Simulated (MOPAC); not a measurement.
**B2PH6Br (SMILES [BH3-][PH2+]BBr): a chain of runs**

Wanted: a geometry optimisation (singlet B2PH6Br, PM6-D3H4), then a structure relaxation (singlet B2PH6Br, PM6-D3H4), then a calculation of the kind “saddle” (singlet B2PH6Br, PM6-D3H4), then a saddle-point search (singlet B2PH6Br, PM6-D3H4), then vibrational wavenumbers (singlet B2PH6Br, PM6-D3H4), then a reaction path (singlet B2PH6Br, PM6-D3H4) of B2BrH6P. 

The calculation is run with MOPAC 23.2.5.

4 further runs of the same task are left out: 3 that didn't finish, 1 set aside as unsound or not needed.

### Step 1. Starting point

The species is B2PH6Br (10 atoms), meant as a singlet with charge 0. As SMILES, `[BH3-][PH2+]BBr`. The shape is that of a GFN2-xTB optimisation. This is one conformer, not always the lowest. The run starts from this shape.

Bond lengths: B1–P2 1.936 Å, P2–B3 1.859 Å, B3–Br4 1.855 Å, B1–H5 1.193 Å, B1–H6 1.188 Å, B1–H7 1.192 Å, P2–H8 1.386 Å, P2–H9 1.385 Å, B3–H10 1.171 Å. Some angles: B1–P2–B3 109.8°, P2–B3–Br4 117.8°, B1–P2–H8 116.1°, B1–P2–H9 116.1°, B3–P2–H8 107.6°, B3–P2–H9 108.0°, P2–B1–H5 103.9°, P2–B1–H6 105.2°, P2–B1–H7 104.1°, P2–B3–H10 122.3°.

### Step 2. A structure relaxation at PM6-D3H4 (run 1)

Contents of b2brh6p.mop:

```
PM6-D3H4 GNORM=0.2 CYCLES=200 THREADS=1 AUX(PRECISION=6)
B2BrH6P, PM6-D3H4

B     -1.244120 1     0.856840 1    -0.155130 1
P      0.051890 1    -0.312370 1     0.681500 1
B      1.521000 1    -0.526690 1    -0.436700 1
Br     1.446310 1    -1.868210 1    -1.716260 1
H     -0.635380 1     1.863130 1    -0.357310 1
H     -2.122890 1     0.966420 1     0.637000 1
H     -1.547280 1     0.284690 1    -1.155990 1
H     -0.400380 1    -1.576910 1     1.025910 1
H      0.516140 1     0.082790 1     1.925300 1
H      2.414700 1     0.230330 1    -0.448320 1
```

Started as:

```
$ mopac b2brh6p.mop
```

b2brh6p.out:

```text
MOPAC v23.2.5
PM6-D3H4 CALCULATION RESULTS
[...]
 *  GNORM      - EXIT WHEN GRADIENT NORM DROPS BELOW 0.200
[...]
           Empirical Formula: H6 B2 P Br  =    10 atoms
      MOLECULAR POINT GROUP   :   C1
[...]
 CYCLE:     1 TIME:   0.012 TIME LEFT:  2.00D  GRAD.:   143.226 HEAT:  49.46149
[...]
 CYCLE:    42 TIME:   0.004 TIME LEFT:  2.00D  GRAD.:     0.194 HEAT:  28.95195
[...]
     SCF FIELD WAS ACHIEVED
[...]
          FINAL HEAT OF FORMATION =         28.95195 KCAL/MOL =     121.13498 KJ/MOL
          COSMO AREA              =        138.84 SQUARE ANGSTROMS
          COSMO VOLUME            =        128.29 CUBIC ANGSTROMS
          GRADIENT NORM           =          0.19373          =       0.06126 PER ATOM
          IONIZATION POTENTIAL    =         10.342043 EV
          HOMO LUMO ENERGIES (EV) =        -10.342 -1.783
          NO. OF FILLED LEVELS    =         12
          MOLECULAR WEIGHT        =        138.5452         POINT GROUP:  C1
[...]
 DIPOLE           X         Y         Z       TOTAL
 POINT-CHG.     3.680    -2.277     2.780     5.144
 HYBRID         0.375    -1.248     0.122     1.309
 SUM            4.055    -3.526     2.902     6.107
[...]
 * JOB ENDED NORMALLY *
[...]
```

Run time: 0.22 s. Hardware: 1 thread of Arm Neoverse N1, shared host.

Steps, from the record of the run:

```
step  energy from the first frame kept (eV)  largest force (eV/Å)
   0                                 0.0000                3.6021
   2                                -0.6903                2.3050
   4                                -0.7611                1.4784
   6                                -0.8221                0.9600
   8                                -0.8554                0.2460
  10                                -0.8687                0.1950
  12                                -0.8749                0.1872
  14                                -0.8793                0.0706
  16                                -0.8817                0.0563
  18                                -0.8828                0.0368
  20                                -0.8831                0.0263
  22                                -0.8836                0.0371
  24                                -0.8843                0.0479
  26                                -0.8851                0.0438
  28                                -0.8859                0.0774
  30                                -0.8878                0.0469
  32                                -0.8885                0.0836
  34                                -0.8892                0.0206
  36                                -0.8893                0.0119
  38                                -0.8894                0.0076
  40                                -0.8894                0.0053
  41                                -0.8894                0.0045
```

After the run. Bond lengths: B1–P2 2.071 Å, P2–B3 2.065 Å, B3–Br4 1.895 Å, B1–H5 1.200 Å, B1–H6 1.201 Å, B1–H7 1.200 Å, P2–H8 1.447 Å, P2–H9 1.447 Å, B3–H10 1.190 Å. Some angles: B1–P2–B3 103.1°, P2–B3–Br4 123.8°, B1–P2–H8 114.7°, B1–P2–H9 114.4°, B3–P2–H8 110.3°, B3–P2–H9 106.2°, P2–B1–H5 104.7°, P2–B1–H6 103.8°, P2–B1–H7 104.6°, P2–B3–H10 116.8°.

### Step 3. Base: a structure relaxation at PM6-D3H4 (run 2)

Contents of mol.mop:

```
pm6-d3h4 gnorm=0.2 cycles=200 aux(precision=6) threads=1
optimise of B2BrH6P

B -1.244120 1 0.856840 1 -0.155130 1
P 0.051890 1 -0.312370 1 0.681500 1
B 1.521000 1 -0.526690 1 -0.436700 1
Br 1.446310 1 -1.868210 1 -1.716260 1
H -0.635380 1 1.863130 1 -0.357310 1
H -2.122890 1 0.966420 1 0.637000 1
H -1.547280 1 0.284690 1 -1.155990 1
H -0.400380 1 -1.576910 1 1.025910 1
H 0.516140 1 0.082790 1 1.925300 1
H 2.233615 1 -1.893952 1 -2.420369 1
```

Started as:

```
$ mopac mol.mop
```

mol.out:

```text
MOPAC v23.2.5
PM6-D3H4 CALCULATION RESULTS
[...]
 *  GNORM      - EXIT WHEN GRADIENT NORM DROPS BELOW 0.200
[...]
           Empirical Formula: H6 B2 P Br  =    10 atoms
      MOLECULAR POINT GROUP   :   C1
[...]
 CYCLE:     1 TIME:   0.012 TIME LEFT:  2.00D  GRAD.:   575.766 HEAT:  190.5966
[...]
 CYCLE:    78 TIME:   0.004 TIME LEFT:  2.00D  GRAD.:     0.199 HEAT:  77.07625
[...]
     SCF FIELD WAS ACHIEVED
[...]
          FINAL HEAT OF FORMATION =         77.07625 KCAL/MOL =     322.48701 KJ/MOL
          COSMO AREA              =        134.77 SQUARE ANGSTROMS
          COSMO VOLUME            =        126.65 CUBIC ANGSTROMS
          GRADIENT NORM           =          0.19893          =       0.06291 PER ATOM
          IONIZATION POTENTIAL    =          8.533000 EV
          HOMO LUMO ENERGIES (EV) =         -8.533 -0.775
          NO. OF FILLED LEVELS    =         12
          MOLECULAR WEIGHT        =        138.5452         POINT GROUP:  Cs
[...]
 DIPOLE           X         Y         Z       TOTAL
 POINT-CHG.     6.169    -3.609     0.949     7.210
 HYBRID        -1.522     1.083     0.783     2.025
 SUM            4.647    -2.526     1.731     5.565
[...]
 * JOB ENDED NORMALLY *
[...]
```

Wall time 0.4 s (1 thread of Arm Neoverse N1, shared host).

Steps, from the record of the run:

```
step  energy from the first frame kept (eV)  largest force (eV/Å)
   0                                 0.0000               17.0739
   4                                -4.3694                2.3688
   8                                -4.5368                0.5064
  12                                -4.6317                0.2912
  16                                -4.6636                0.2156
  20                                -4.6780                0.1158
  24                                -4.6874                0.0884
  28                                -4.6946                0.1164
  32                                -4.7079                0.3181
  36                                -4.7325                0.3586
  40                                -4.8026                0.2827
  44                                -4.8394                0.2601
  48                                -4.8725                0.2134
  52                                -4.8899                0.1311
  56                                -4.9079                0.1447
  60                                -4.9167                0.1183
  64                                -4.9222                0.0332
  68                                -4.9226                0.0153
  72                                -4.9226                0.0123
  76                                -4.9227                0.0065
  77                                -4.9227                0.0038
```

After the run. Bond lengths: B1–P2 2.059 Å, P2–B3 2.177 Å, B3–Br4 2.200 Å, B1–H5 1.202 Å, B1–H6 1.203 Å, B1–H7 1.202 Å, P2–H8 1.445 Å, P2–H9 1.445 Å, Br4–H10 1.455 Å. Some angles: B1–P2–B3 95.7°, P2–B3–Br4 103.3°, B1–P2–H8 112.7°, B1–P2–H9 112.6°, B3–P2–H8 114.0°, B3–P2–H9 113.9°, P2–B1–H5 106.5°, P2–B1–H6 107.6°, P2–B1–H7 106.6°, B3–Br4–H10 90.6°.

### Step 4. A calculation of the kind “saddle” at PM6-D3H4 (run 3)

Contents of mol.mop:

```
PM6-D3H4 SADDLE BAR=0.03 XYZ AUX(PRECISION=9) THREADS=1
B2BrH6P charge 0
[BH3-][PH2+]BBr
B     -1.329725     1.016455    -0.084097
P     -0.037018    -0.332600     0.808123
B      1.470766    -0.529038    -0.588896
Br     1.614878    -1.989355    -1.787973
H     -0.668451     2.002015    -0.259430
H     -2.203956     1.155843     0.727739
H     -1.688172     0.472063    -1.091501
H     -0.619189    -1.623993     1.102603
H      0.592613     0.152485     2.017753
H      2.248898     0.367794    -0.668192

B     -0.938814     0.184933    -0.590557
P      0.145338    -0.172407     1.122641
B      1.717722    -1.320869     0.148648
Br     1.112263    -1.314057    -1.966661
H     -0.238761     0.850575    -1.305912
H     -1.908814     0.824447    -0.280449
H     -1.291220    -0.887633    -1.003478
H     -0.602307    -0.917248     2.109305
H      0.609942     1.043261     1.750164
H      2.287126    -2.095837    -2.322044
```

Started as:

```
$ mopac mol.mop
```

mol.out:

```text
MOPAC v23.2.5
PM6-D3H4 CALCULATION RESULTS
[...]
           Empirical Formula: H6 B2 P Br  =    10 atoms
      MOLECULAR POINT GROUP   :   C1
[...]
 GRADIENT NORM       0.203855
[...]
 GRADIENT NORM       2.904020
[...]
 GRADIENT NORM       2.914189
[...]
     SCF FIELD WAS ACHIEVED
[...]
          FINAL HEAT OF FORMATION =         84.98702 KCAL/MOL =     355.58567 KJ/MOL
          COSMO AREA              =        136.02 SQUARE ANGSTROMS
          COSMO VOLUME            =        128.79 CUBIC ANGSTROMS
          GRADIENT NORM           =          1.35885          =       0.42971 PER ATOM
          IONIZATION POTENTIAL    =          8.845005 EV
          HOMO LUMO ENERGIES (EV) =         -8.845 -1.362
          NO. OF FILLED LEVELS    =         12
          MOLECULAR WEIGHT        =        138.5452         POINT GROUP:  Cs
[...]
              NET ATOMIC CHARGES AND DIPOLE CONTRIBUTIONS
  ATOM NO.   TYPE          CHARGE      No. of ELECS.   s-Pop       p-Pop       d-Pop
    1          B          -0.987295        3.9873     1.14666     2.84063
    2          P           0.191492        4.8085     1.42082     3.36645     0.02123
    3          B           0.067625        2.9324     1.87668     1.05569
    4         Br          -0.078088        7.0781     1.98117     5.09119     0.00573
    5          H           0.125251        0.8747     0.87475
    6          H           0.128837        0.8712     0.87116
    7          H           0.124570        0.8754     0.87543
    8          H           0.067264        0.9327     0.93274
    9          H           0.067230        0.9328     0.93277
   10          H           0.293115        0.7069     0.70688
 DIPOLE           X         Y         Z       TOTAL
 POINT-CHG.     6.497    -3.588     2.098     7.713
[...]
 * JOB ENDED NORMALLY *
[...]
```

Run time: 2.9 s. Hardware: 1 thread of Arm Neoverse N1, shared host.

### Step 5. Base: a transition-state search at PM6-D3H4 (run 4)

Contents of mol.mop:

```
PM6-D3H4 TS CYCLES=150 GNORM=0.1 AUX(PRECISION=6) T=10M THREADS=1
B2BrH6P charge 0

B -1.120644 1 0.214497 1 -0.627798 1
P 0.147828 1 -0.279277 1 0.918709 1
B 1.634903 1 -1.401090 1 -0.118348 1
Br 1.115022 1 -1.522425 1 -2.257079 1
H -0.449786 1 0.861796 1 -1.385193 1
H -2.016879 1 0.856061 1 -0.151665 1
H -1.501202 1 -0.835737 1 -1.068130 1
H -0.450833 1 -1.096862 1 1.949107 1
H 0.766205 1 0.855155 1 1.567787 1
H 2.307703 1 -2.059749 1 -1.492713 1
```

Started as:

```
$ mopac mol.mop
```

mol.out:

```text
MOPAC v23.2.5
PM6-D3H4 CALCULATION RESULTS
[...]
 *  GNORM      - EXIT WHEN GRADIENT NORM DROPS BELOW 0.100
[...]
           Empirical Formula: H6 B2 P Br  =    10 atoms
      MOLECULAR POINT GROUP   :   Cs
[...]
 CYCLE:     1 TIME:   0.141 TIME LEFT: 10.00M  GRAD.:     2.776 HEAT:  84.99438
[...]
 CYCLE:     4 TIME:   0.004 TIME LEFT: 10.00M  GRAD.:     0.083 HEAT:  85.00406
[...]
     SCF FIELD WAS ACHIEVED
[...]
          FINAL HEAT OF FORMATION =         85.00406 KCAL/MOL =     355.65700 KJ/MOL
          COSMO AREA              =        136.34 SQUARE ANGSTROMS
          COSMO VOLUME            =        129.07 CUBIC ANGSTROMS
          GRADIENT NORM           =          0.08257          =       0.02611 PER ATOM
          IONIZATION POTENTIAL    =          8.889566 EV
          HOMO LUMO ENERGIES (EV) =         -8.890 -1.429
          NO. OF FILLED LEVELS    =         12
          MOLECULAR WEIGHT        =        138.5452         POINT GROUP:  Cs
[...]
 DIPOLE           X         Y         Z       TOTAL
 POINT-CHG.     6.516    -3.618     2.255     7.787
 HYBRID        -1.153     0.853     0.650     1.575
 SUM            5.363    -2.765     2.906     6.697
[...]
 * JOB ENDED NORMALLY *
[...]
```

It took 0.19 s on 1 thread of Arm Neoverse N1, shared host.

Step by step:

```
step  energy from the first frame kept (eV)  largest force (eV/Å)
   0                                 0.0000                0.0953
   1                                 0.0006                0.0116
   2                                 0.0004                0.0094
   3                                 0.0004                0.0025
```

After the run. Bond lengths: B1–P2 2.060 Å, P2–B3 2.132 Å, B3–Br4 2.203 Å, B1–H5 1.200 Å, B1–H6 1.201 Å, B1–H7 1.200 Å, P2–H8 1.446 Å, P2–H9 1.446 Å, Br4–H10 1.526 Å. Some angles: B1–P2–B3 102.7°, P2–B3–Br4 110.0°, B1–P2–H8 114.2°, B1–P2–H9 114.2°, B3–P2–H8 109.1°, B3–P2–H9 109.2°, P2–B1–H5 105.1°, P2–B1–H6 106.5°, P2–B1–H7 105.1°, B3–Br4–H10 47.7°.

### Step 6. Base: vibrational wavenumbers at PM6-D3H4 (run 5)

Contents of input.mop:

```
PM6-D3H4 THERMO FORCE SINGLET AUX(PRECISION=9) THREADS=1
B2BrH6P

B     -1.156814 +1     0.233810 +1    -0.605890 +1
P      0.147840 +1    -0.277601 +1     0.904420 +1
B      1.632398 +1    -1.411104 +1    -0.122672 +1
Br     1.141461 +1    -1.530319 +1    -2.267394 +1
H     -0.502464 +1     0.877762 +1    -1.379102 +1
H     -2.031128 +1     0.880019 +1    -0.096392 +1
H     -1.554644 +1    -0.811471 +1    -1.041507 +1
H     -0.439707 +1    -1.095751 +1     1.942424 +1
H      0.776822 +1     0.852389 +1     1.552240 +1
H      2.297514 +1    -2.091740 +1    -1.445005 +1
```

Started as:

```
$ mopac input.mop
```

input.out:

```text
MOPAC v23.2.5
PM6-D3H4 CALCULATION RESULTS
[...]
           Empirical Formula: H6 B2 P Br  =    10 atoms
      MOLECULAR POINT GROUP   :   Cs
[...]
 DIPOLE           X         Y         Z       TOTAL
 POINT-CHG.     6.678     4.005    -0.002     7.787
 HYBRID        -0.465    -1.505     0.002     1.575
 SUM            6.212     2.501     0.001     6.697
          GRADIENT NORM =   0.10845
[...]
         ENERGY IS NOT MEANINGFULL. ZERO POINT ENERGY PRINTED
[...]
 FREQUENCY          -721.30         B  3 -- H 10         -50.9% (-96.5%)     92.0%
[...]
 FREQUENCY            62.40         B  1 -- P  2         +25.8% (655.4%)      0.0%
[...]
 FREQUENCY          2771.91         P  2 -- H  9         +49.9% ( 70.3%)     98.6%
[...]
 FREQUENCY          2858.51         B  1 -- H  7         +35.1% ( 58.1%)     96.4%
[...]
 FREQUENCY          2898.86         B  1 -- H  6         +67.9% ( 84.7%)     99.5%
[...]
 FREQUENCY          2906.24         B  1 -- H  5         +48.6% ( 71.8%)     97.0%
[...]
           FORCE CONSTANT IN CARTESIAN COORDINATES (Millidynes/A)
    ATOM   CHEMICAL       X               Y               Z
   NUMBER   SYMBOL  FORCE CONSTANT  FORCE CONSTANT  FORCE CONSTANT
      1       B        3.047507        6.865094        7.191436
      2       P        4.306811        4.744805        6.247531
      3       B        0.670058        2.567670        0.189355
      4      Br        2.905614        0.447339        0.017319
      5       H        0.810605        1.407462        3.363186
      6       H        0.831249        4.224917        0.467871
      7       H        0.813035        1.414653        3.353565
      8       H        0.974789        1.036762        3.042122
      9       H        0.978239        1.042939        3.032496
     10       H        1.933002        0.466773        0.047173
[...]
 * JOB ENDED NORMALLY *
[...]
```

Wall time 0.32 s (1 thread of Arm Neoverse N1, shared host).

### Step 7. Base: the intrinsic reaction coordinate at PM6-D3H4 (path step 0.2 angstrom) (run 6)

input.mop: that of step 6 with these lines changed.

```diff
@@ -1,3 +1,3 @@
-PM6-D3H4 THERMO FORCE SINGLET AUX(PRECISION=9) THREADS=1
-B2BrH6P
+pm6-d3h4 x-priority=0.2 irc=1* cycles=60 aux(precision=6) t=10m threads=1
+B2BrH6P charge 0
```

Started as:

```
$ mopac input.mop
```

input.out:

```text
MOPAC v23.2.5
PM6-D3H4 CALCULATION RESULTS
[...]
          CARTESIAN COORDINATES
    NO.       ATOM           X           Y           Z
     1         B         -1.1568      0.2338     -0.6059
     2         P          0.1478     -0.2776      0.9044
     3         B          1.6324     -1.4111     -0.1227
     4        Br          1.1415     -1.5303     -2.2674
     5         H         -0.5025      0.8778     -1.3791
     6         H         -2.0311      0.8800     -0.0964
     7         H         -1.5546     -0.8115     -1.0415
     8         H         -0.4397     -1.0958      1.9424
     9         H          0.7768      0.8524      1.5522
    10         H          2.2975     -2.0917     -1.4450
           Empirical Formula: H6 B2 P Br  =    10 atoms
      MOLECULAR POINT GROUP   :   Cs
[...]
 DIPOLE           X         Y         Z       TOTAL
 POINT-CHG.     6.678     4.005    -0.002     7.787
 HYBRID        -0.465    -1.505     0.002     1.575
 SUM            6.212     2.501     0.001     6.697
          GRADIENT NORM =   0.09856
[...]
     POINT   POTENTIAL  +  ENERGY LOST   =   TOTAL      ERROR    REF%   MOVEMENT
       1      85.00407      0.00000         85.00407   0.00000     1   %  0.0000
[...]
     POINT   POTENTIAL  +  ENERGY LOST   =   TOTAL      ERROR    REF%   MOVEMENT
       1      85.00406      0.00000         85.00406   0.00000     1   %  0.0000
[...]
 * JOB ENDED NORMALLY *
[...]
```

Wall time 14 s (1 thread of Arm Neoverse N1, shared host).

Step by step:

```
step  energy from the first frame kept (eV)
   0                                 0.0000
   2                                 0.0069
   4                                 0.0188
   6                                 0.0338
   8                                 0.0506
  10                                 0.0686
  12                                 0.1311
  14                                 0.2610
  16                                 0.3425
  18                                 0.2602
  20                                -0.0356
  22                                -0.6337
  24                                -1.2499
  26                                -1.6617
  28                                -1.8416
  30                                -1.8934
  32                                -1.9158
  34                                -1.9308
  36                                -1.9424
  38                                -1.9513
  40                                -1.9575
  42                                -1.9611
```

### Step 8. Results

```
                                 quantity                  value
           run 1, PM6-D3H4: dipole moment                 6.11 D
             run 1, PM6-D3H4: HOMO energy              -10.34 eV
             run 1, PM6-D3H4: LUMO energy               -1.78 eV
           run 1, PM6-D3H4: HOMO–LUMO gap                8.56 eV
       run 1, PM6-D3H4: heat of formation          29.0 kcal/mol
               base, run 2: dipole moment                 5.57 D
                 base, run 2: HOMO energy               -8.53 eV
                 base, run 2: LUMO energy               -0.78 eV
               base, run 2: HOMO–LUMO gap                7.76 eV
           base, run 2: heat of formation          77.1 kcal/mol
           run 3, PM6-D3H4: dipole moment                 6.57 D
             run 3, PM6-D3H4: HOMO energy               -8.85 eV
             run 3, PM6-D3H4: LUMO energy               -1.36 eV
           run 3, PM6-D3H4: HOMO–LUMO gap                7.48 eV
       run 3, PM6-D3H4: heat of formation          85.0 kcal/mol
run 3, PM6-D3H4: largest force on an atom             0.029 eV/Å
               base, run 4: dipole moment                 6.70 D
                 base, run 4: HOMO energy               -8.89 eV
                 base, run 4: LUMO energy               -1.43 eV
               base, run 4: HOMO–LUMO gap                7.46 eV
           base, run 4: heat of formation          85.0 kcal/mol
           base, run 5: heat of formation          85.0 kcal/mol
  base, run 5: lowest harmonic wavenumber  721i cm⁻¹ (imaginary)
 base, run 5: highest harmonic wavenumber              2906 cm⁻¹
           base, run 6: heat of formation          85.0 kcal/mol
```

**Reading.** The optimisation (run 1, PM6-D3H4) took 41 steps and changed the energy by -0.889 eV. The optimisation (base, run 2) took 77 steps and changed the energy by -4.923 eV. 1 mode is imaginary (lowest 721i cm⁻¹): a first-order saddle point.
